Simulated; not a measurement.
# CaInF3: a trial structure relaxed, part 3 of 4

Where does this trial cell of CaInF3 go when cell and atoms are let free?

DFT PBE, scalar-relativistic, plane waves, PAW. The steps go on from the part before.

## 4. A loose first relaxation

File input.yaml:

```yaml
crystal:
  lattice:
    - [5.88357, 0.0, 0.0]
    - [-2.941785, 5.09532108, 0.0]
    - [0.0, 0.0, 9.8843976]
  atoms:
    - { symbol: Ca, position: [0.66666667, 0.33333333, 0.75] }
    - { symbol: Ca, position: [0.0, 0.0, 0.0] }
    - { symbol: Ca, position: [0.33333333, 0.66666667, 0.25] }
    - { symbol: Ca, position: [0.0, 0.0, 0.5] }
    - { symbol: In, position: [0.33333333, 0.66666667, 0.875] }
    - { symbol: In, position: [0.66666667, 0.33333333, 0.125] }
    - { symbol: In, position: [0.66666667, 0.33333333, 0.375] }
    - { symbol: In, position: [0.33333333, 0.66666667, 0.625] }
    - { symbol: F, position: [0.16666667, 0.33333333, 0.75] }
    - { symbol: F, position: [0.66666667, 0.83333333, 0.75] }
    - { symbol: F, position: [0.16666667, 0.83333333, 0.75] }
    - { symbol: F, position: [0.5, 0.0, 0.0] }
    - { symbol: F, position: [0.0, 0.5, 0.0] }
    - { symbol: F, position: [0.5, 0.5, 0.0] }
    - { symbol: F, position: [0.83333333, 0.66666667, 0.25] }
    - { symbol: F, position: [0.33333333, 0.16666667, 0.25] }
    - { symbol: F, position: [0.83333333, 0.16666667, 0.25] }
    - { symbol: F, position: [0.5, 0.0, 0.5] }
    - { symbol: F, position: [0.0, 0.5, 0.5] }
    - { symbol: F, position: [0.5, 0.5, 0.5] }
basis:
  ecutwfc: 420
kpoints:
  mp_grid: { grid: [3, 3, 2] }
hamiltonian:
  xc: pbe
scf:
  occupations: { method: gaussian, width: 0.1 }
  lower_state_search: "off"
output:
  forces: true
  stress: true
  eigenvalues: true
relax:
  adjacent_minimum: "off"
  f_tol: 0.04
  max_steps: 70
  cell: { stress_tol: 0.4 }
```

Launch:

```bash
> dft run input.yaml --threads 1 --pin off --max-ram 2560MiB --backend cpu --events-out ev --progress --plain --runs-dir out
```

The log of the run:

```text
Warning: RAYON_NUM_THREADS=1 ignored (pool sized by the plan → 1); use --threads N
Engine: dft, aarch64-unknown-linux-gnu
Pseudopotentials: kind: paw
Pseudopotential: Ca, paw, valence charge 10, recommended cutoff 420 eV (normal), Ca.paw
Pseudopotential: In, paw, valence charge 13, recommended cutoff 420 eV (normal), In.paw
Pseudopotential: F, paw, valence charge 7, recommended cutoff 420 eV (normal), F.paw
Functional definition: PBE
  parameter kappa = 0.804
  parameter beta = 0.06672455060314922
  exchange = pbe_x(kappa = kappa, mu = beta*pi^2/3)
  correlation = pbe_c(beta = beta)
Crystal: 20 atoms, lattice volume = 296.321 Å³
Basis set: ecut = 420 eV, 5733 PW (Γ), exchange–correlation on 80×80×144 points (8 copies of the dense FFT grid, shifted against one another)
Bands: 108, of which v1, the nominal top of the filled ones, is band 88 counted from 1 (87 counted from 0)
Symmetry: 24 space group operations
Space group: P63/mmc (ITA 194), of the structure as read, at distance tolerance 6.7e-5 Å
k-points: 6 of 18
Non-local potential: Ca, projectors of the file, l = 0: 3, l = 1: 2, l = 2: 2
Non-local potential: In, projectors of the file, l = 0: 2, l = 1: 2, l = 2: 2, l = 3: 2
Non-local potential: F, projectors of the file, l = 0: 2, l = 1: 2, l = 2: 1
PAW form: soft (Blöchl's): semilocal exchange-correlation on the pseudo side does not see the compensation charge
PAW one-centre angular grid: Ca, 110 points (default); XC on 64 Gauss nodes
PAW one-centre angular grid: In, 590 points (default); XC on 64 Gauss nodes
PAW one-centre angular grid: F, 110 points (default); XC on 64 Gauss nodes
Initial density: superposition of atomic densities (neutral atoms: chi_scale 0, normalization atom), corrected by the library's trained network
Initial wavefunctions: pseudopotential atomic-orbital guess
Functional: x = pbe(κ = 0.804, μ = 0.2195149727645171), c = pbe(β = 0.06672455060314922)
SCF iter   1: F=—  HF=-39359.154683 eV  |F-HF|=—  |Δ(HF+E_count)|=         —  Δρ=6.32e-3  dr2=1.73e-1  ethr=1.77e-3  ⟨swp⟩=10.3  Hψ=3326  notcnv=0
preconditioner: auto → Kerker (q_TF=auto, 2.501 Å⁻¹)  [metal: Δε(μ)=0.014 eV  Ē_g=16.368 eV  σ=0.100 eV  W_gap=0.08  n_scr=84 (ndim 8)  ℏωp=28.0 eV  f_vac=0.000  D(μ)=10.86/eV (n_scr^D=98)]
SCF iter   2: F=—  HF=-39359.141049 eV  |F-HF|=—  |Δ(HF+E_count)|=   1.36e-2  Δρ=3.64e-3  dr2=7.43e-2  ethr=9.83e-5  ⟨swp⟩=1.2  Hψ=751  notcnv=0  defer=2
SCF iter   3: F=—  HF=-39359.131639 eV  |F-HF|=—  |Δ(HF+E_count)|=   9.41e-3  Δρ=2.12e-3  dr2=2.39e-2  ethr=4.22e-5  ⟨swp⟩=2.0  Hψ=832  notcnv=0  defer=2
SCF iter   4: F=—  HF=-39359.128022 eV  |F-HF|=—  |Δ(HF+E_count)|=   3.62e-3  Δρ=8.77e-4  dr2=5.05e-3  ethr=1.36e-5  ⟨swp⟩=2.0  Hψ=815  notcnv=0  defer=2
SCF iter   5: F=—  HF=-39359.126992 eV  |F-HF|=—  |Δ(HF+E_count)|=   1.03e-3  Δρ=3.33e-4  dr2=5.24e-4  ethr=2.87e-6  ⟨swp⟩=2.0  Hψ=834  notcnv=0  defer=2
SCF iter   6: F=—  HF=-39359.126884 eV  |F-HF|=—  |Δ(HF+E_count)|=   1.08e-4  Δρ=1.64e-4  dr2=1.18e-4  ethr=2.98e-7  ⟨swp⟩=2.3  Hψ=1052  notcnv=0  defer=2
SCF iter   7: F=—  HF=-39359.126883 eV  |F-HF|=—  |Δ(HF+E_count)|=   7.78e-7  Δρ=1.56e-4  dr2=4.46e-5  ethr=6.73e-8  ⟨swp⟩=2.0  Hψ=1069  notcnv=0  defer=2
SCF iter   8: F=—  HF=-39359.126933 eV  |F-HF|=—  |Δ(HF+E_count)|=   5.03e-5  Δρ=3.43e-5  dr2=4.39e-6  ethr=2.53e-8  ⟨swp⟩=2.0  Hψ=1129  notcnv=0  defer=29
SCF iter   9: F=—  HF=-39359.126936 eV  |F-HF|=—  |Δ(HF+E_count)|=   2.32e-6  Δρ=1.02e-5  dr2=4.43e-7  ethr=2.49e-9  ⟨swp⟩=2.0  Hψ=828  notcnv=0  defer=29
SCF iter  10: F=-39359.126936 eV  HF=-39359.126936 eV  |F-HF|=9.52e-9  |Δ(HF+E_count)|=   2.50e-7  Δρ=2.27e-6  dr2=2.14e-8  ethr=5.68e-11  ⟨swp⟩=11.2  Hψ=2902  notcnv=0
SCF 1 converged in 10 iterations: F = -39359.126936 eV  dr2 = 2.14e-8
relax step   1: F+E_penalty+E_count = -39359.12693583 eV  Δ(F+E_penalty+E_count) = +0.000e0 eV  max|allowed force component| = 4.530e0 eV/Å  Δτ_max = 0.0000 Å  P = +28.345 GPa  Ω = 296.321 Å³  (10 SCF iters, dr2 threshold 1.00e-7 eV, accepted)
[... from here on, the SCF cycles and remarks between the steps are left out ...]
relax step   2: F+E_penalty+E_count = -39365.21737819 eV  Δ(F+E_penalty+E_count) = -6.090e0 eV  max|allowed force component| = 2.309e0 eV/Å  Δτ_max = 0.0744 Å  P = +10.617 GPa  Ω = 332.910 Å³  energy of the carried Pulay correction = -1.098e-1 eV  (9 SCF iters, dr2 threshold 2.00e-6 eV, accepted)
relax step   3: F+E_penalty+E_count = -39367.53331744 eV  Δ(F+E_penalty+E_count) = -2.316e0 eV  max|allowed force component| = 6.480e-1 eV/Å  Δτ_max = 0.1890 Å  P = +2.727 GPa  Ω = 349.065 Å³  energy of the carried Pulay correction = -1.543e-1 eV  (9 SCF iters, dr2 threshold 2.00e-6 eV, accepted)
relax step   4: F+E_penalty+E_count = -39367.97513510 eV  Δ(F+E_penalty+E_count) = -4.418e-1 eV  max|allowed force component| = 3.755e-1 eV/Å  Δτ_max = 0.0594 Å  P = -1.073 GPa  Ω = 363.044 Å³  energy of the carried Pulay correction = -1.911e-1 eV  (7 SCF iters, dr2 threshold 2.00e-6 eV, accepted)
relax step   5: F+E_penalty+E_count = -39368.31952938 eV  Δ(F+E_penalty+E_count) = -3.444e-1 eV  max|allowed force component| = 6.988e-1 eV/Å  Δτ_max = 0.0332 Å  P = -2.501 GPa  Ω = 366.165 Å³  energy of the carried Pulay correction = -1.991e-1 eV  (8 SCF iters, dr2 threshold 2.00e-6 eV, accepted)
relax step   6: F+E_penalty+E_count = -39368.73062390 eV  Δ(F+E_penalty+E_count) = -4.111e-1 eV  max|allowed force component| = 7.864e-1 eV/Å  Δτ_max = 0.0423 Å  P = -1.405 GPa  Ω = 357.549 Å³  energy of the carried Pulay correction = -1.768e-1 eV  (7 SCF iters, dr2 threshold 2.00e-6 eV, accepted)
relax step   7: F+E_penalty+E_count = -39368.91904839 eV  Δ(F+E_penalty+E_count) = -1.884e-1 eV  max|allowed force component| = 1.078e-1 eV/Å  Δτ_max = 0.0467 Å  P = -0.937 GPa  Ω = 353.863 Å³  energy of the carried Pulay correction = -1.671e-1 eV  (7 SCF iters, dr2 threshold 2.00e-6 eV, accepted)
relax step   8: F+E_penalty+E_count = -39369.04609221 eV  Δ(F+E_penalty+E_count) = -1.270e-1 eV  max|allowed force component| = 3.940e-1 eV/Å  Δτ_max = 0.0388 Å  P = +0.994 GPa  Ω = 342.949 Å³  energy of the carried Pulay correction = -1.377e-1 eV  (8 SCF iters, dr2 threshold 2.00e-6 eV, accepted)
relax step   9: F+E_penalty+E_count = -39369.06610208 eV  Δ(F+E_penalty+E_count) = -2.001e-2 eV  max|allowed force component| = 8.751e-3 eV/Å  Δτ_max = 0.0183 Å  P = -0.095 GPa  Ω = 347.123 Å³  energy of the carried Pulay correction = -1.491e-1 eV  (6 SCF iters, dr2 threshold 2.00e-6 eV, accepted)
relax step  10: F+E_penalty+E_count = -39370.49349670 eV  Δ(F+E_penalty+E_count) = -1.427e0 eV  max|allowed force component| = 2.363e-2 eV/Å  Δτ_max = 0.0000 Å  P = +4.987 GPa  Ω = 347.123 Å³  stress off target by 7.10e0 GPa  SCF on the basis re-selected at this cell (its energy is not comparable with the rows above)  (8 SCF iters)
relax step  11: F+E_penalty+E_count = -39371.31354643 eV  Δ(F+E_penalty+E_count) = -8.200e-1 eV  max|allowed force component| = 2.000e-1 eV/Å  Δτ_max = 0.0527 Å  P = +2.777 GPa  Ω = 361.189 Å³  energy of the carried Pulay correction = -4.783e-2 eV  (7 SCF iters, dr2 threshold 2.00e-6 eV, accepted)
relax step  12: F+E_penalty+E_count = -39371.14377603 eV  Δ(F+E_penalty+E_count) = +1.698e-1 eV  max|allowed force component| = 2.957e-1 eV/Å  Δτ_max = 0.0518 Å  P = -2.396 GPa  Ω = 394.902 Å³  energy of the carried Pulay correction = -2.315e-1 eV  (8 SCF iters, dr2 threshold 2.00e-6 eV, accepted)
relax step  13: F+E_penalty+E_count = -39371.41216710 eV  Δ(F+E_penalty+E_count) = -2.684e-1 eV  max|allowed force component| = 3.935e-2 eV/Å  Δτ_max = 0.0391 Å  P = +0.100 GPa  Ω = 378.180 Å³  energy of the carried Pulay correction = -1.285e-1 eV  (7 SCF iters, dr2 threshold 2.00e-6 eV, accepted)
relax step  14: F+E_penalty+E_count = -39371.41056849 eV  Δ(F+E_penalty+E_count) = +1.599e-3 eV  max|allowed force component| = 3.980e-2 eV/Å  Δτ_max = 0.0067 Å  P = +0.002 GPa  Ω = 378.581 Å³  energy of the carried Pulay correction = -1.306e-1 eV  (6 SCF iters, dr2 threshold 5.76e-7 eV, accepted)
relax step  15: F+E_penalty+E_count = -39371.65503453 eV  Δ(F+E_penalty+E_count) = -2.445e-1 eV  max|allowed force component| = 4.013e-2 eV/Å  Δτ_max = 0.0000 Å  P = +0.514 GPa  Ω = 378.581 Å³  stress off target by 1.05e0 GPa  SCF on the basis re-selected at this cell (its energy is not comparable with the rows above)  (6 SCF iters)
relax step  16: F+E_penalty+E_count = -39371.68083781 eV  Δ(F+E_penalty+E_count) = -2.580e-2 eV  max|allowed force component| = 1.206e-2 eV/Å  Δτ_max = 0.0149 Å  P = +0.112 GPa  Ω = 383.058 Å³  energy of the carried Pulay correction = -1.241e-2 eV  (7 SCF iters, dr2 threshold 2.00e-6 eV, accepted)
relax step  17: F+E_penalty+E_count = -39371.69545731 eV  Δ(F+E_penalty+E_count) = -1.462e-2 eV  max|allowed force component| = 1.207e-2 eV/Å  Δτ_max = 0.0000 Å  P = +0.137 GPa  Ω = 383.058 Å³  stress off target by 2.11e-1 GPa  SCF on the basis re-selected at this cell (its energy is not comparable with the rows above)  (5 SCF iters)
basis re-selected at this cell: Δ(F+E_penalty+E_count) = -1.462e-2 eV, ΔP = +0.025 GPa vs the last step (what re-selecting the basis moved, of the pressure what is left beyond the Pulay correction that the steps carried, after the strain that the cell walked since its last selection, with what the two solves' SCF thresholds leave and, on support functions, any second-order correction that the steps lacked; it is no measure of the basis error at this ecutwfc). The dense FFT grid was sized anew with the basis: this SCF ran on 50×50×60 points, the steps before it on 48×48×60, so part of this shift can come from that change (see relax.cell in the input reference). This SCF's stress stands 2.11e-1 GPa from its target on what of the cell is left free (relax.cell.stress_tol is 4.00e-1 GPa) and its largest allowed force component is 1.21e-2 eV/Å (relax.f_tol is 4.00e-2 eV/Å): within both
SCF converged after 5 iterations
Free energy (F): -39371.695457 eV
Harris-Foulkes:  -39371.695457 eV  (|F-HF|=4.56e-9)
Internal energy: -39371.694797 eV  (E = F + TS)
E sigma→0 (E₀):  -39371.695127 eV
Entropy (-TS):   -0.000660 eV (-0.033 meV/atom)
Fermi energy:    6.062055 eV
--- Per-component energies (eV) ---
  E_band       = -1351.968850
  E_kinetic    = 4542.353730
  E_local      = -15963.417416  (includes V_loc(G=0)·N_el)
  E_nonlocal   = 2599.924321
  E_hartree    = 6011.698388
  E_xc         = -2371.759963
  E_vxc        = -2312.486700  (∫ρ·V_xc dr)
  E_paw        = -22444.260361  (= ΣΔE_a)
  E_vpaw       = -2241.764174  (= ΣTr[D̂ρ^β])
  E_aug_tail   = 0.024554  (compensation charges beyond the density's cutoff)
  E_ewald      = -11746.258049
  E_smearing   = -0.000660  (= −TS)
  E_closure    = -0.000000  (closes the sum)
  Σ components = -39371.695457   (vs F -39371.695457, Δ=0.00e0)
--- Forces (eV/Å), atoms counted from 1 ---
  atom   1  Ca    -0.00000000    -0.00000000     0.00000000
  atom   2  Ca     0.00000000    -0.00000000    -0.00000000
  atom   3  Ca    -0.00000000     0.00000000     0.00000000
  atom   4  Ca     0.00000000    -0.00000000     0.00000000
  atom   5  In     0.00000000     0.00000000    -0.01206997
  atom   6  In     0.00000000    -0.00000000     0.01206997
  atom   7  In     0.00000000    -0.00000000    -0.01206997
  atom   8  In     0.00000000     0.00000000     0.01206997
  atom   9  F     -0.00000000    -0.01172424     0.00000000
  atom  10  F      0.01015349     0.00586212     0.00000000
  atom  11  F     -0.01015349     0.00586212     0.00000000
  atom  12  F     -0.00000000     0.00000000    -0.00000000
  atom  13  F     -0.00000000     0.00000000     0.00000000
  atom  14  F      0.00000000    -0.00000000     0.00000000
  atom  15  F     -0.00000000     0.01172424     0.00000000
  atom  16  F     -0.01015349    -0.00586212     0.00000000
  atom  17  F      0.01015349    -0.00586212     0.00000000
  atom  18  F     -0.00000000    -0.00000000     0.00000000
  atom  19  F      0.00000000     0.00000000     0.00000000
  atom  20  F     -0.00000000    -0.00000000     0.00000000
  max |Σ_I F_I| component: 2.26e-17 eV/Å
--- Stress (GPa, compression-positive) ---
        0.210831       0.000000       0.000000
        0.000000       0.210831       0.000000
        0.000000       0.000000      -0.011427
  P = ⅓ Tr σ = 0.1367 GPa (1.367 kbar)
--- Band table (eV; the first three rows and the last of 6) ---
  k-point 0: bands = ["-36.9584", "-36.9583", "-35.8445", "-35.8422", "-18.3713", "-18.2902", "-18.2902", "-18.2688", "-18.2182", "-18.2182", "-17.9516", "-17.9516", "-17.9032", "-17.8798", "-17.8798", "-17.7784", "-17.0336", "-16.9680", "-16.9680", "-16.8650", "-16.8650", "-16.5710", "-16.2469", "-16.0140", "-16.0140", "-15.8937", "-15.8937", "-15.7645", "-9.1987", "-9.1663", "-8.8218", "-8.8218", "-8.7132", "-8.7132", "-8.5680", "-8.5680", "-8.5380", "-8.5380", "-8.3740", "-8.3740", "-8.3650", "-8.3650", "-8.3472", "-8.3472", "-8.1941", "-8.1941", "-8.1655", "-8.0866", "-2.6850", "-2.0056", "-0.4666", "-0.4666", "-0.3417", "-0.3417", "-0.3010", "0.0898", "0.2702", "0.2702", "0.3564", "0.4226", "0.4226", "0.5730", "0.5730", "0.5732", "0.5732", "0.7034", "0.7560", "1.4311", "1.5130", "1.8607", "1.8607", "1.9530", "1.9530", "2.0731", "2.1389", "2.1389", "2.2989", "2.2989", "2.3744", "2.7553", "2.7553", "2.8729", "2.8739", "2.8739", "2.9205", "4.0740", "4.3393", "5.5528", "7.0684", "7.5239", "7.6139", "7.8309", "7.8309", "8.0747", "8.0747", "8.3733", "8.3733", "8.4822", "8.4822", "8.5258", "8.6259", "8.6259", "9.4439", "9.4439", "9.5519", "9.6942", "9.8862", "9.8862"]
[... 3 lines left out ...]
--- Relaxed structure (14 steps of the walk, 14 accepted, 3 SCFs on fresh bases) ---
  F+E_penalty+E_count = -39371.69545731 eV   max|allowed force component| = 1.207e-2 eV/Å   (the final SCF, on the basis selected at the relaxed cell)
  cell:  # Å, volume = 383.0582 Å³
    - [7.258781316520252, -5.098961926524222e-34, 0.0]
    - [-3.629390658260126, 6.286289020622391, 0.0]
    - [0.0, 0.0, 8.394730063678516]
  atoms:
    - { symbol: Ca, position: [0.6666666666666665, 0.33333333333333326, 0.7500000000000001] }
    - { symbol: Ca, position: [3.5185581125578005e-19, 2.605272589206318e-19, 2.6325177509706938e-20] }
    - { symbol: Ca, position: [0.33333333333333326, 0.6666666666666665, 0.25] }
    - { symbol: Ca, position: [3.5185581125578e-19, 2.6052725892063206e-19, 0.5] }
    - { symbol: In, position: [0.33333333333333326, 0.6666666666666665, 0.9021122193212855] }
    - { symbol: In, position: [0.6666666666666665, 0.33333333333333326, 0.09788778067871459] }
    - { symbol: In, position: [0.6666666666666665, 0.33333333333333326, 0.40211221932128555] }
    - { symbol: In, position: [0.33333333333333326, 0.6666666666666665, 0.5978877806787147] }
    - { symbol: F, position: [0.12413376765164967, 0.24826753530329934, 0.7500000000000001] }
    - { symbol: F, position: [0.7517324646967005, 0.8758662323483501, 0.7500000000000001] }
    - { symbol: F, position: [0.12413376765164952, 0.8758662323483501, 0.7500000000000001] }
    - { symbol: F, position: [0.5, 2.605272589206318e-19, 2.632517750970626e-20] }
    - { symbol: F, position: [0.0, 0.5, 2.6325177509707323e-20] }
    - { symbol: F, position: [0.5, 0.5, 2.6325177509707013e-20] }
    - { symbol: F, position: [0.8758662323483504, 0.7517324646967006, 0.25] }
    - { symbol: F, position: [0.24826753530329926, 0.12413376765164967, 0.25] }
    - { symbol: F, position: [0.8758662323483503, 0.12413376765164967, 0.25] }
    - { symbol: F, position: [0.5, 2.60527258920632e-19, 0.5] }
    - { symbol: F, position: [0.0, 0.5, 0.5] }
    - { symbol: F, position: [0.5, 0.5, 0.5] }
```

It took 9.4 min on 1 thread of Arm Neoverse N1, shared host; peak memory 0.69 GiB.

Relaxation path:

```csv
step,energy from step 1 (eV/cell),largest force component (eV/Å),pressure (GPa),volume (Å³)
1,0.0000,4.5302,28.34,296.32
2,-6.0904,2.3087,10.62,332.91
3,-8.4064,0.6480,2.73,349.06
4,-8.8482,0.3755,-1.07,363.04
5,-9.1926,0.6988,-2.50,366.17
6,-9.6037,0.7864,-1.40,357.55
7,-9.7921,0.1078,-0.94,353.86
8,-9.9192,0.3940,0.99,342.95
9,-9.9392,0.0088,-0.09,347.12
10,-11.3666,0.0236,4.99,347.12
11,-12.1866,0.2000,2.78,361.19
12,-12.0168,0.2957,-2.40,394.90
13,-12.2852,0.0393,0.10,378.18
14,-12.2836,0.0398,0.00,378.58
15,-12.5281,0.0401,0.51,378.58
16,-12.5539,0.0121,0.11,383.06
17,-12.5685,0.0121,0.14,383.06
```

Step 1 is the start. Steps 10, 15, 17 each repeat the geometry before them on a plane-wave basis chosen anew, so the energy can jump there without any move. The walk judges its steps with a correction for the finite basis (Pulay term) that this column leaves out, so accepted steps can climb here and lower ones be refused.

|  | before | after | change |
| --- | --- | --- | --- |
| a (Å) | 5.884 | 7.259 | +23.4 % |
| b (Å) | 5.884 | 7.259 | +23.4 % |
| c (Å) | 9.884 | 8.395 | -15.1 % |
| volume (Å³/atom) | 14.82 | 19.15 | +29.3 % |
| shortest distance (Å) | 2.100 | 2.251 | +7.2 % |
| space group (0.01 Å) | P6_3/mmc | P6_3/mmc | same |

The run keeps the 24 symmetry operations of the start, so it could not have lowered the symmetry.

[end of part 3 of 4]
